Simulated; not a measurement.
# YbS (rocksalt): exact exchange against the cheap answer, part 2 of 4

Aim: see how the gap and pressure of YbS (rocksalt) move with the amount and range of exact exchange, and what each run costs.

DFT at several levels, plane waves, PAW. Earlier steps stand in the parts before.

**3. r²SCANh**

Contents of input.yaml:

```yaml
crystal:
  lattice:
    - [0.0, 2.838498843, 2.838498843]
    - [2.838498843, 0.0, 2.838498843]
    - [2.838498843, 2.838498843, 0.0]
  atoms:
    - { symbol: Yb, position: [0.5, 0.5, 0.5] }
    - { symbol: S, position: [0.0, 0.0, 0.0] }
basis:
  ecutwfc: 500
  ecutrho_ratio: 4
kpoints:
  mp_grid: { grid: [6, 6, 6] }
hamiltonian:
  xc: r2scanh
scf:
  occupations: { method: gaussian, width: 0.05 }
  n_extra_bands: 9
output:
  forces: true
  stress: true
  eigenvalues: true
  populations: true
  hubbard: { sites: [{ species: Yb, l: f }] }
  dos: { projected: true, de: 0.02 }
  write_density: true
  write_potential: true
  elf: true
  volumetric_format: npy
```

Started as:

```console
$ dft run input.yaml --threads 4 --pin off --max-ram 6144MiB --backend cpu --events-out ev --progress --plain --runs-dir out
```

Standard output:

```text
Warning: output.stress: scf.convergence.dr2_threshold = 1e-7 eV (the SCF's general default) is looser than the 2e-10 eV advised for a printed stress (1e-10 eV for each atom of the cell: 2). What an SCF threshold leaves in a stress goes as its square root, and in the free energy as the threshold itself, and one threshold admits the most on a small cell: of the crystals measured, under no hybrid functional and no lock of the moments, on runs that ended without the residual-converged pass, on stresses that held no estimate of that error, the worst erred by over 100 MPa in a component at 1e-7 eV an atom and by under 5 at 1e-10. Set scf.convergence.dr2_threshold to 2e-10 eV or tighter. The threshold is an SCF's pass mark: one that does not reach it within its budget of iterations ends unconverged, or closes short of it on a stop that the run arms, and scf.convergence.dr2_threshold's page says what that costs each kind of run
Warning: output.stress: scf.exx.energy_threshold = 1e-6 eV is looser than the 2e-8 eV advised for a stress under a hybrid functional (1e-8 eV for each atom of the cell: 2). Every SCF of the exchange loop can meet its threshold on dr2 while the loop round them stops early: no threshold on dr2 bounds what that leaves in the stress. Set scf.exx.energy_threshold to 2e-8 eV or tighter. The threshold is the loop's pass mark: a loop that does not reach it within its budget of cycles ends unconverged, and scf.exx.energy_threshold's page has the law
Warning: RAYON_NUM_THREADS=4 ignored (pool sized by the plan → 4); use --threads N
Yb: projections on atomic orbitals take those of the free atom [Kr 4d10] 4f14 5s2 5p6 5d0 6s2, of charge +0.00 (hamiltonian.pseudopotentials.projection_atoms); the dataset's partial waves leave at most 1.5e-4 of an orbital's norm unspanned inside its sphere
scf.n_extra_bands = 9 over 15 filled bands (N_el = 30.0): the run solves 24 bands
Engine: dft, aarch64-unknown-linux-gnu
Pseudopotentials: kind: paw
Pseudopotential: Yb, paw, valence charge 24, recommended cutoff 500 eV (meta_gga), Yb.paw
Pseudopotential: S, paw, valence charge 6, recommended cutoff 500 eV (meta_gga), S.paw
Functional definition: r2SCANh
  parameter a = 0.1
  parameter k0 = 0.174
  parameter k1 = 0.065
  parameter a1 = 4.9479
  exchange = (1 - a)*r2scan_x(k0 = k0, k1 = k1, a1 = a1) + a*exact_x
  correlation = r2scan_c
Crystal: 2 atoms, lattice volume = 45.740 Å³
Basis set: ecut = 500 eV, 1211 PW (Γ), exchange–correlation on 120×120×120 points (64 copies of the dense FFT grid, shifted against one another)
Bands: 24, of which v1, the nominal top of the filled ones, is band 15 counted from 1 (14 counted from 0)
Symmetry: 48 space group operations
Space group: Fm-3m (ITA 225), of the structure as read, at distance tolerance 3.6e-5 Å
k-points: 16 of 216
Non-local potential: Yb, projectors of the file, l = 0: 3, l = 1: 2, l = 2: 2, l = 3: 3
Non-local potential: S, projectors of the file, l = 0: 2, l = 1: 2, l = 2: 2
PAW form: soft (Blöchl's): semilocal exchange-correlation on the pseudo side does not see the compensation charge
PAW frozen core: Yb, regenerated for the run's functional, and the local potential with it (the file was generated under x = pbe(κ = 0.804, μ = 0.2195149727645171), c = pbe(β = 0.06672455060314922))
PAW frozen core: S, regenerated for the run's functional, and the local potential with it (the file was generated under x = pbe(κ = 0.804, μ = 0.2195149727645171), c = pbe(β = 0.06672455060314922))
PAW one-centre angular grid: Yb, 2702 points (default); XC on 160 Gauss nodes
PAW one-centre angular grid: S, 302 points (default); XC on 160 Gauss nodes
Initial density: superposition of atomic densities (neutral atoms: chi_scale 0, normalization atom), corrected by the library's trained network
Initial wavefunctions: pseudopotential atomic-orbital guess
Functional: x = r2scan, c = r2scan; τ floored in thin density (d = 2e-4 eV/Å³), warm-up for x = 0.9 r2scan + 0.1 exact, c = r2scan; τ floored in thin density (d = 2e-4 eV/Å³)
SCF iter   1: F=—  HF=-14716.616837 eV  |F-HF|=—  |Δ(HF+E_count)|=         —  Δρ=3.44e-2  dr2=4.61e-1  dr2_τ=7.04e-3  ethr=1.77e-3  ⟨swp⟩=10.1  Hψ=1815  notcnv=0
preconditioner: auto → none  [insulator: Δε(μ)=0.193 eV  Ē_g=14.029 eV  σ=0.050 eV  W_gap=0.99  n_scr=14 (ndim 8)  ℏωp=29.1 eV  f_vac=0.000  D(μ)=0.01/eV (n_scr^D=0)]
SCF iter   2: F=—  HF=-14718.157118 eV  |F-HF|=—  |Δ(HF+E_count)|=    1.54e0  Δρ=2.27e-1  dr2=2.01e1  dr2_τ=2.99e-2  ethr=1.54e-3  ⟨swp⟩=4.2  Hψ=1267  notcnv=0  defer=1  recentre
preconditioner: auto → Kerker (q_TF=auto, 2.543 Å⁻¹)  [metal: Δε(μ)=0.003 eV  Ē_g=12.690 eV  σ=0.050 eV  W_gap=0.04  n_scr=14 (ndim 8)  ℏωp=29.1 eV  f_vac=0.000  D(μ)=7.08/eV (n_scr^D=112)]
SCF iter   3: F=—  HF=-14716.571082 eV  |F-HF|=—  |Δ(HF+E_count)|=    1.59e0  Δρ=1.85e-2  dr2=1.33e-1  dr2_τ=6.38e-4  ethr=1.54e-3  ⟨swp⟩=4.1  Hψ=1209  notcnv=0
iter 4 solved again at ethr=4.35e-5 eV; its pass at ethr=4.42e-4 eV (dr2=1.31e-2 eV) is discarded
SCF iter   4: F=—  HF=-14716.544341 eV  |F-HF|=—  |Δ(HF+E_count)|=   2.67e-2  Δρ=4.52e-3  dr2=7.84e-3  dr2_τ=5.47e-5  ethr=4.35e-5  ⟨swp⟩=3.4  Hψ=1531  notcnv=0
eigensolver tolerance schedule: the retry pair's looser diagonalisation over-reported the residual by 0.66 of it (diagonalisation noise at 0.79 of the residual, at the tolerance the schedule requests for it); recorded, not acted on — ethr = c·dr2/N_el stays at c = 1.0e-1
SCF iter   5: F=—  HF=-14716.544576 eV  |F-HF|=—  |Δ(HF+E_count)|=   2.34e-4  Δρ=3.30e-3  dr2=4.18e-3  dr2_τ=1.93e-5  ethr=2.61e-5  ⟨swp⟩=2.0  Hψ=627  notcnv=0
SCF iter   6: F=—  HF=-14716.544085 eV  |F-HF|=—  |Δ(HF+E_count)|=   4.91e-4  Δρ=1.36e-3  dr2=7.05e-4  dr2_τ=1.99e-6  ethr=1.39e-5  ⟨swp⟩=2.6  Hψ=668  notcnv=0  defer=1
SCF iter   7: F=—  HF=-14716.544041 eV  |F-HF|=—  |Δ(HF+E_count)|=   4.43e-5  Δρ=3.10e-4  dr2=3.09e-5  dr2_τ=2.80e-7  ethr=2.35e-6  ⟨swp⟩=3.6  Hψ=741  notcnv=0
SCF iter   8: F=—  HF=-14716.544048 eV  |F-HF|=—  |Δ(HF+E_count)|=   7.83e-6  Δρ=1.39e-4  dr2=6.69e-6  dr2_τ=3.99e-7  ethr=1.03e-7  ⟨swp⟩=4.6  Hψ=862  notcnv=0
SCF iter   9: F=—  HF=-14716.544049 eV  |F-HF|=—  |Δ(HF+E_count)|=   3.73e-7  Δρ=1.18e-4  dr2=5.56e-6  dr2_τ=7.52e-8  ethr=2.23e-8  ⟨swp⟩=2.3  Hψ=633  notcnv=0
[... 3 lines left out ...]
SCF 1 converged in 12 iterations: F = -14716.544048 eV  dr2 = 1.87e-10
Initial density: handed on by an earlier stage of this run
Initial wavefunctions: those handed on with the density
Functional: x = 0.9 r2scan + 0.1 exact, c = r2scan; τ floored in thin density (d = 2e-4 eV/Å³)
Frozen-core exchange: fock
[... 2 lines left out ...]
preconditioner: auto → none  [insulator: Δε(μ)=0.669 eV  Ē_g=15.029 eV  σ=0.050 eV  W_gap=1.00  n_scr=14 (ndim 8)  ℏωp=29.1 eV  f_vac=0.000  D(μ)=0.00/eV (n_scr^D=0)]
[... 11 lines left out ...]
SCF 2 converged in 12 iterations: F = -14714.244734 eV  dr2 = 4.00e-8
hybrid outer 1: dexx = +5.039e-3 eV, tail = 8.23e-3 eV
Frozen-core exchange: fock
[... 1 line left out ...]
preconditioner: auto → none  [insulator: Δε(μ)=0.075 eV  Ē_g=14.647 eV  σ=0.050 eV  W_gap=0.71  n_scr=14 (ndim 8)  ℏωp=29.1 eV  f_vac=0.001  D(μ)=0.36/eV (n_scr^D=0)]
[... 1 line left out ...]
preconditioner: auto → Kerker (q_TF=auto, 2.543 Å⁻¹)  [metal: Δε(μ)=0.007 eV  Ē_g=14.611 eV  σ=0.050 eV  W_gap=0.08  n_scr=14 (ndim 8)  ℏωp=29.1 eV  f_vac=0.001  D(μ)=0.62/eV (n_scr^D=0)]
[... 7 lines left out ...]
SCF 3 stopped early in 9 iterations: F = -14714.252018 eV  dr2 = 1.18e-4
hybrid outer 2: dexx = +2.551e-3 eV, tail = 3.94e-3 eV, Δε = 2.45e-1 eV (about 1.04e-1 eV left of the loop's levels)
Frozen-core exchange: fock
[... 1 line left out ...]
preconditioner: auto → none  [insulator: Δε(μ)=0.213 eV  Ē_g=14.593 eV  σ=0.050 eV  W_gap=1.00  n_scr=14 (ndim 8)  ℏωp=29.1 eV  f_vac=0.003  D(μ)=0.01/eV (n_scr^D=0)]
[... 1 line left out ...]
SCF iter   3: F=—  HF=-14714.252232 eV  |F-HF|=—  |Δ(HF+E_count)|=   7.90e-5  Δρ=5.11e-5  dr2=1.01e-6  dr2_τ=1.60e-8  ethr=3.02e-10  ⟨swp⟩=4.4  Hψ=1134  notcnv=0
SCF iter   4: F=—  HF=-14714.252232 eV  |F-HF|=—  |Δ(HF+E_count)|=   2.40e-7  Δρ=9.46e-6  dr2=2.89e-8  dr2_τ=2.84e-9  ethr=3.02e-10  ⟨swp⟩=4.0  Hψ=959  notcnv=0
SCF iter   5: F=—  HF=-14714.252232 eV  |F-HF|=—  |Δ(HF+E_count)|=   2.05e-9  Δρ=6.22e-6  dr2=1.76e-8  dr2_τ=4.04e-10  ethr=6.95e-11  ⟨swp⟩=2.0  Hψ=696  notcnv=0
SCF iter   6: F=—  HF=-14714.252232 eV  |F-HF|=—  |Δ(HF+E_count)|=   2.31e-9  Δρ=7.45e-7  dr2=7.09e-9  dr2_τ=1.57e-12  ethr=3.35e-11  ⟨swp⟩=2.5  Hψ=675  notcnv=0
SCF iter   7: F=—  HF=-14714.252232 eV  |F-HF|=—  |Δ(HF+E_count)|=   7.09e-8  Δρ=3.85e-6  dr2=6.15e-9  dr2_τ=5.40e-12  ethr=1.00e-12  ⟨swp⟩=4.8  Hψ=1041  notcnv=0
SCF iter   8: F=—  HF=-14714.252232 eV  |F-HF|=—  |Δ(HF+E_count)|=   1.48e-9  Δρ=4.31e-7  dr2=7.77e-11  dr2_τ=1.02e-11  ethr=1.00e-12  ⟨swp⟩=4.5  Hψ=1003  notcnv=0
SCF iter   9: F=—  HF=-14714.252232 eV  |F-HF|=—  |Δ(HF+E_count)|=  1.82e-12  Δρ=1.56e-7  dr2=4.18e-11  dr2_τ=3.37e-13  ethr=1.00e-12  ⟨swp⟩=2.0  Hψ=625  notcnv=0
SCF iter  10: F=—  HF=-14714.252232 eV  |F-HF|=—  |Δ(HF+E_count)|=  1.82e-12  Δρ=3.75e-8  dr2=3.64e-11  dr2_τ=1.33e-14  ethr=1.00e-12  ⟨swp⟩=2.0  Hψ=625  notcnv=0
Mixer restart at iter 10: flushing history
SCF iter  11: F=-14714.252232 eV  HF=-14714.252232 eV  |F-HF|=5.46e-12  |Δ(HF+E_count)|=  1.09e-11  Δρ=3.52e-8  dr2=1.14e-12  dr2_τ=1.06e-13  ethr=1.00e-12  ⟨swp⟩=2.0  Hψ=625  notcnv=0
SCF 4 converged in 11 iterations: F = -14714.252232 eV  dr2 = 1.14e-12
  Residual-converged pass: ⟨swp⟩=4.9  Hψ=1163  notcnv=0  max |occ|·‖R‖ = 9.9e-9 eV (tolerance 1.0e-8 eV)  dr2=1.72e-12  dr2_τ=1.60e-13  dr2_onsite=5.67e-12  max |Δocc| = 1.0e-14
hybrid outer 3: dexx = +3.827e-6 eV, tail = 8.63e-9 eV, Δε = 4.93e-2 eV (about 1.66e-3 eV left of the loop's levels)
hybrid SCF converged: 3 outer / 32 inner (+12 warm-up), last move |dexx| = 3.83e-6 eV, tail = 8.63e-9 eV
Stability not checked: this state was not tested for a lower state beside it, because the functional holds exact exchange (a hybrid, or Hartree-Fock), whose exchange loop this test does not read (fock_operator; see scf.lower_state_search)
Free energy (F): -14714.252232 eV
Frozen-core exchange: fock
Harris-Foulkes:  -14714.252232 eV  (|F-HF|=5.46e-12)
Internal energy: -14714.252222 eV  (E = F + TS)
E sigma→0 (E₀):  -14714.252227 eV
Entropy (-TS):   -0.000010 eV (-0.005 meV/atom)
Fermi energy:    11.794242 eV
--- Per-component energies (eV) ---
  E_band       = 33.402446
  E_kinetic    = 460.897646
  E_local      = -6363.386382  (includes V_loc(G=0)·N_el)
  E_nonlocal   = 579.349742
  E_hartree    = 2790.943576
  E_xc         = -230.091130
  E_vxc        = -292.666242  (∫ρ·V_xc dr)
  E_exx        = -48.680882  (= α·E_x^exact, valence–valence)
  E_paw        = -7947.999145  (= ΣΔE_a)
  E_vpaw       = 148.967024  (= ΣTr[D̂ρ^β])
  E_aug_tail   = 0.000002  (compensation charges beyond the density's cutoff)
  E_vtau       = 15.715502  (kinetic-family band-sum trace: ∫τ·v_τ [+ j·A + Jᵃ·Aᵃ] dr)
  E_ewald      = -3956.643032
  E_core_change = 1.357382  (= ΣΔE_core)
  E_smearing   = -0.000010  (= −TS)
  E_closure    = 0.000001  (closes the sum)
  Σ components = -14714.252232   (vs F -14714.252232, Δ=-1.82e-12)
--- Forces (eV/Å), atoms counted from 1 ---
  atom   1  Yb     0.00000000     0.00000000     0.00000000
  atom   2  S     -0.00000000     0.00000000    -0.00000000
  max |Σ_I F_I| component: 1.81e-29 eV/Å
--- Stress (GPa, compression-positive) ---
       -1.427051      -0.000000      -0.000000
        0.000000      -1.427051      -0.000000
       -0.000000       0.000000      -1.427051
  P = ⅓ Tr σ = -1.4271 GPa (-14.271 kbar)
--- Band table (eV; the first three rows and the last of 16) ---
  k-point 0: bands = ["-41.7309", "-13.1272", "-13.1272", "-13.1272", "-3.6100", "8.5405", "8.5405", "8.5405", "11.2925", "11.4002", "11.4002", "11.4002", "11.6895", "11.6895", "11.6895", "13.8544", "14.2799", "14.2799", "14.2799", "15.3268", "15.3268", "20.8909", "26.7056", "26.7056"]
  k-point 1: bands = ["-41.7292", "-13.1945", "-13.1319", "-13.1319", "-3.3590", "7.4733", "8.1894", "8.1894", "11.2916", "11.3675", "11.3675", "11.4005", "11.5091", "11.5402", "11.5402", "14.2448", "14.8561", "14.8561", "15.4068", "16.3188", "16.3188", "22.1496", "24.2790", "25.1435"]
  k-point 2: bands = ["-41.7258", "-13.3239", "-13.1411", "-13.1411", "-2.8145", "5.8824", "7.6029", "7.6029", "11.2794", "11.3172", "11.3172", "11.4013", "11.4087", "11.4087", "11.4115", "14.7652", "16.2978", "16.2978", "17.3842", "18.4922", "18.4922", "21.4134", "22.2959", "22.2959"]
  k-point 15: bands = ["-41.7219", "-13.2885", "-13.2314", "-13.2143", "-2.7654", "6.7522", "7.1098", "7.3540", "11.3144", "11.3180", "11.3494", "11.3572", "11.3732", "11.3984", "11.4506", "13.6608", "16.2135", "16.8044", "18.1116", "19.0265", "19.2352", "21.6364", "23.4559", "23.4577"]
--- Löwdin populations: 2 sites ---
  site symbol       q [e]
     0     Yb     23.7566
     1      S      6.2034
  spilling = 0.001335 (of n_electrons = 30.000000)
--- Occupation matrices: 1 shell (Löwdin-built; ε = 2.00e-2, provisional) ---
  Yb0 f_4F: site group Oh (m-3m)
  Yb0 f_4F -      Tr n = 6.9585  λ = 0.992 0.992 0.992 0.994 0.996 0.996 0.996  [7× z3 0.14 (T1u 0.43) T1u(0.43)]
  Tr n, λ and their labels are of the run-group-symmetrised matrices; stabiliser: 96 of 96 elements of G0×{1,Θ} (closed), max defect 5.7e-15 at τ = 4.2e-3
```

Run time: 37 s. Hardware: 4 threads of Arm Neoverse N1, shared host; peak memory 1.9 GiB.

This gives: volume 22.870 Å³/atom, pressure -1.43 GPa, gap on the mesh 0.21 eV.

States per cell in windows of 1 eV (zero at the valence-band top), total and by projection:

```
from  to  total  Yb 4f  S 3p  Yb 5d
  -7  -6   0.10   0.00  0.06   0.03
  -6  -5   1.71   0.01  1.18   0.31
  -5  -4   2.93   0.05  2.30   0.50
  -4  -3   1.26   0.06  1.04   0.15
  -3  -2   0.00   0.00  0.00   0.00
  -2  -1   0.00   0.00  0.00   0.00
  -1   0  14.00  13.79  0.07   0.11
   0   1   0.05   0.01  0.00   0.04
   1   2   0.35   0.02  0.03   0.29
   2   3   0.91   0.03  0.07   0.66
   3   4   1.18   0.02  0.07   0.79
```

The projection uses the shells of the potentials' files: it has no valence p orbitals on Yb, so such weight is missing from the shares.

The maps below are laid out on this run's own conventional cell (a, b, c = 5.677, 5.677, 5.677 Å).

Density in a lattice plane of the grid's cell (edges 5.68 and 5.68 Å, at 0.000 of the third edge), which holds Yb and S.

Ten even steps from ' ' (-0.06 e/Å³) to '@' (37.50 e/Å³):
```
                    ::++##++::                  
                      ..::..                    
                                                
                                                
                                                
                                                
                                                
::..                                          ..
##++::                                      ::++
@@%%--..                                  ..--%%
##++::                                      ::++
::..                                          ..
                                                
                                                
                                                
                                                
                                                
                      ..::..                    
                    ::++##++::                  
                  ..--%%@@%%--..                
```
Columns run along the first of these edges and rows up along the second, over one cell in 24 and 20 even steps from the bottom left corner. Atoms in the plane (fractional): Yb at (0.00, 0.50), Yb at (0.50, 0.00), S at (0.00, 0.00), S at (0.50, 0.50).

ELF in the same plane.

Ten even steps from ' ' (0.02) to '@' (0.86):
```
..--##@@@@##::..==##@@@@%%@@@@##==..::##@@@@##--
%%@@@@@@@@**::  ::++%%@@@@@@%%++::  ::**@@@@@@@@
@@@@@@@@%%++..    ::==++**++==::    ..++%%@@@@@@
%%%%%%##++--..        ......        ..--++##%%%%
::::::::..      ..::::::::::::::..      ..::::::
....        ..--++##%%%%%%%%%%##++--..        ..
**++==::    ..++%%@@@@@@@@@@@@@@%%++..    ::==++
@@@@%%++::  ::**@@@@@@@@%%@@@@@@@@**::  ::++%%@@
%%@@@@##==..::##@@@@##--..--##@@@@##::..==##@@@@
**%%@@%%++..::##@@@@**      **@@@@##::..++%%@@%%
%%@@@@##==..::##@@@@##--..--##@@@@##::..==##@@@@
@@@@%%++::  ::**@@@@@@@@%%@@@@@@@@**::  ::++%%@@
**++==::    ..++%%@@@@@@@@@@@@@@%%++..    ::==++
....        ..--++##%%%%%%%%%%##++--..        ..
::::::::..      ..::::::::::::::..      ..::::::
%%%%%%##++--..        ......        ..--++##%%%%
@@@@@@@@%%++..    ::==++**++==::    ..++%%@@@@@@
%%@@@@@@@@**::  ::++%%@@@@@@%%++::  ::**@@@@@@@@
..--##@@@@##::..==##@@@@%%@@@@##==..::##@@@@##--
    **@@@@##::..++%%@@%%**%%@@%%++..::##@@@@**  
```
Columns run along the first of these edges and rows up along the second, over one cell in 24 and 20 even steps from the bottom left corner. Atoms in the plane (fractional): Yb at (0.00, 0.50), Yb at (0.50, 0.00), S at (0.00, 0.00), S at (0.50, 0.50).

Both are smooth fields of the valence electrons: close to the nuclei they are not physical.

Outside the cores ELF peaks at 0.86 in the shell around S, 0.9 Å from S.

(Continued in part 3 of 4.)
